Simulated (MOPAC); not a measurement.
**PM6-D3 (COSMO hexane) run of CH3FGeO (SMILES C[O][Ge][F])**

What is the energy change on altering one bond length of CH3FGeO at PM6-D3 (COSMO hexane)? 

Program for the calculation: MOPAC 23.2.5.

4 further runs of the same task are left out: 4 set aside as unsound or not needed.

## (1) The system as given

The species is CH3FGeO (7 atoms), meant as a singlet with charge 0. As SMILES, `C[O][Ge][F]`. The shape is that of a PBE0-D4/def2-TZVP optimisation. This is one conformer, not always the lowest.

Bond lengths: C1–O2 1.413 Å, O2–Ge3 1.764 Å, Ge3–F4 1.768 Å, C1–H5 1.092 Å, C1–H6 1.093 Å, C1–H7 1.093 Å. Angles: C1–O2–Ge3 128.6°, O2–Ge3–F4 99.1°, O2–C1–H5 112.1°, O2–C1–H6 109.1°, O2–C1–H7 109.0°, H5–C1–H6 109.1°, H5–C1–H7 109.1°, H6–C1–H7 108.4°.

## (2) Energy and forces at PM6-D3 (COSMO hexane)

The input, input.mop:

```
PM6-D3 EPS=1.88 GRADIENTS DISP 1SCF SINGLET AUX(PRECISION=6) THREADS=1
job CH3FGeO
C[O][Ge][F]
C     -0.504800     0.491500     0.394900
O      0.412400     0.624200    -0.671900
Ge     1.441700    -0.610700    -1.398400
F      0.967400    -1.990600    -0.400200
H     -0.548500    -0.532200     0.773800
H     -0.208000     1.161100     1.206600
H     -1.498700     0.788500     0.049700
```

Command:

```bash
$ mopac input.mop
```

input.out, shortened:

```text
MOPAC v23.2.5
PM6-D3 CALCULATION RESULTS
[...]
           Empirical Formula: C H3 O Ge F  =     7 atoms
      MOLECULAR POINT GROUP   :   Cs
[...]
     SCF FIELD WAS ACHIEVED
[...]
                              SUM =       -121.56496 KCAL/MOL = FINAL HEAT OF FORMATION
          VAN DER WAALS AREA      =        112.05 SQUARE ANGSTROMS
          TOTAL ENERGY            =      -1007.59608 EV
          ELECTRONIC ENERGY       =      -1772.32744 EV
          CORE-CORE REPULSION     =        764.73136 EV
          DIELECTRIC ENERGY       =         -0.13418 EV
          COSMO AREA              =        112.05 SQUARE ANGSTROMS
          COSMO VOLUME            =        100.81 CUBIC ANGSTROMS
          GRADIENT NORM           =         20.60129          =       7.78656 PER ATOM
          IONIZATION POTENTIAL    =          9.655247 EV
          HOMO LUMO ENERGIES (EV) =         -9.655 -0.316
          NO. OF FILLED LEVELS    =         12
[...]
                             CARTESIAN COORDINATES
   1    C       -0.504800000     0.491500000     0.394900000
   2    O        0.412400000     0.624200000    -0.671900000
   3   Ge        1.441700000    -0.610700000    -1.398400000
   4    F        0.967400000    -1.990600000    -0.400200000
   5    H       -0.548500000    -0.532200000     0.773800000
   6    H       -0.208000000     1.161100000     1.206600000
   7    H       -1.498700000     0.788500000     0.049700000
           Empirical Formula: C H3 O Ge F  =     7 atoms
      MOLECULAR POINT GROUP   :   Cs
[...]
              NET ATOMIC CHARGES AND DIPOLE CONTRIBUTIONS
  ATOM NO.   TYPE          CHARGE      No. of ELECS.   s-Pop       p-Pop
    1          C          -0.138797        4.1388     1.08169     3.05711
    2          O          -0.671069        6.6711     1.76039     4.91068
    3         Ge           1.007509        2.9925     1.82907     1.16342
    4          F          -0.588825        7.5888     1.96278     5.62605
    5          H           0.132504        0.8675     0.86750
    6          H           0.129267        0.8707     0.87073
    7          H           0.129410        0.8706     0.87059
 DIPOLE           X         Y         Z       TOTAL
 POINT-CHG.     1.838     1.207    -2.460     3.300
 HYBRID        -1.263    -0.209     1.479     1.956
 SUM            0.575     0.998    -0.981     1.513
[...]
 * JOB ENDED NORMALLY *
[...]
```

Wall time 0.04 s (1 thread of Arm Neoverse N1, shared host).

## (3) The distorted shape

The input, job.mop:

```
DISP GRADIENTS 1SCF CHARGE=0 EPS=1.88 PM6-D3 AUX(PRECISION=6) THREADS=1
PM6-D3 gradient

C     -1.533920     1.726185     1.121273
O     -0.616720     1.858885     0.054473
Ge     1.441700    -0.610700    -1.398400
F      0.967400    -1.990600    -0.400200
H     -1.577620     0.702485     1.500173
H     -1.237120     2.395785     1.932973
H     -2.527820     2.023185     0.776073
```

Command:

```bash
$ mopac job.mop
```

job.out, shortened:

```text
MOPAC v23.2.5
PM6-D3 CALCULATION RESULTS
[...]
           Empirical Formula: C H3 O Ge F  =     7 atoms
      MOLECULAR POINT GROUP   :   Cs
[...]
     SCF FIELD WAS ACHIEVED
[...]
                              SUM =        -23.61015 KCAL/MOL = FINAL HEAT OF FORMATION
          VAN DER WAALS AREA      =        133.44 SQUARE ANGSTROMS
          TOTAL ENERGY            =      -1003.36244 EV
          ELECTRONIC ENERGY       =      -1578.95861 EV
          CORE-CORE REPULSION     =        575.59617 EV
          DIELECTRIC ENERGY       =         -1.04787 EV
          COSMO AREA              =        133.44 SQUARE ANGSTROMS
          COSMO VOLUME            =        118.13 CUBIC ANGSTROMS
          GRADIENT NORM           =         64.63226          =       24.42870 PER ATOM
          IONIZATION POTENTIAL    =          6.891559 EV
          HOMO LUMO ENERGIES (EV) =         -6.892 -1.734
          NO. OF FILLED LEVELS    =         12
[...]
                             CARTESIAN COORDINATES
   1    C       -1.533920000     1.726185000     1.121273000
   2    O       -0.616720000     1.858885000     0.054473000
   3   Ge        1.441700000    -0.610700000    -1.398400000
   4    F        0.967400000    -1.990600000    -0.400200000
   5    H       -1.577620000     0.702485000     1.500173000
   6    H       -1.237120000     2.395785000     1.932973000
   7    H       -2.527820000     2.023185000     0.776073000
           Empirical Formula: C H3 O Ge F  =     7 atoms
      MOLECULAR POINT GROUP   :   Cs
[...]
              NET ATOMIC CHARGES AND DIPOLE CONTRIBUTIONS
  ATOM NO.   TYPE          CHARGE      No. of ELECS.   s-Pop       p-Pop
    1          C          -0.039413        4.0394     1.05980     2.97961
    2          O          -1.088245        7.0882     1.91281     5.17544
    3         Ge           1.536666        2.4633     1.94837     0.51497
    4          F          -0.582927        7.5829     1.96272     5.62020
    5          H           0.051551        0.9484     0.94845
    6          H           0.060976        0.9390     0.93902
    7          H           0.061393        0.9386     0.93861
 DIPOLE           X         Y         Z       TOTAL
 POINT-CHG.     9.948    -7.505    -8.532    15.102
 HYBRID        -0.567    -0.831     0.909     1.355
 SUM            9.382    -8.336    -7.623    14.684
[...]
 * JOB ENDED NORMALLY *
[...]
```

It took 0.04 s on 1 thread of Arm Neoverse N1, shared host.

## (4) Outcome

At PM6-D3 (COSMO hexane):

| quantity | value |
| --- | --- |
| first shape: total energy | -37.02847 Eh |
| first shape: dipole moment | 1.51 D |
| first shape: HOMO energy | -9.65 eV |
| first shape: LUMO energy | -0.32 eV |
| first shape: HOMO–LUMO gap | 9.34 eV |
| first shape: dispersion energy | -4.36 kJ/mol |
| first shape: heat of formation at this unrelaxed shape | -121.6 kcal/mol |
| first shape: largest force on an atom | 0.639 eV/Å |
| distorted shape: total energy | -36.87289 Eh |
| distorted shape: dipole moment | 14.68 D |
| distorted shape: HOMO energy | -6.89 eV |
| distorted shape: LUMO energy | -1.73 eV |
| distorted shape: HOMO–LUMO gap | 5.16 eV |
| distorted shape: dispersion energy | -3.15 kJ/mol |
| distorted shape: heat of formation at this unrelaxed shape | -23.6 kcal/mol |
| distorted shape: largest force on an atom | 1.858 eV/Å |
| energy change with the O2–Ge3 bond stretched from 1.764 to 3.528 Å | 4.248 eV |

In words: One bond (distorted shape) is far stretched, which a spin-restricted single reference describes badly. With the O2–Ge3 bond stretched from 1.764 to 3.528 Å the energy rises by 4.25 eV (410 kJ/mol). The first shape isn't relaxed at this level, so the change isn't measured from a minimum. A restricted reference can't describe the breaking bond well at this length. The largest force (first shape) is 0.64 eV/Å: the shape isn't a stationary point for this species at this level.
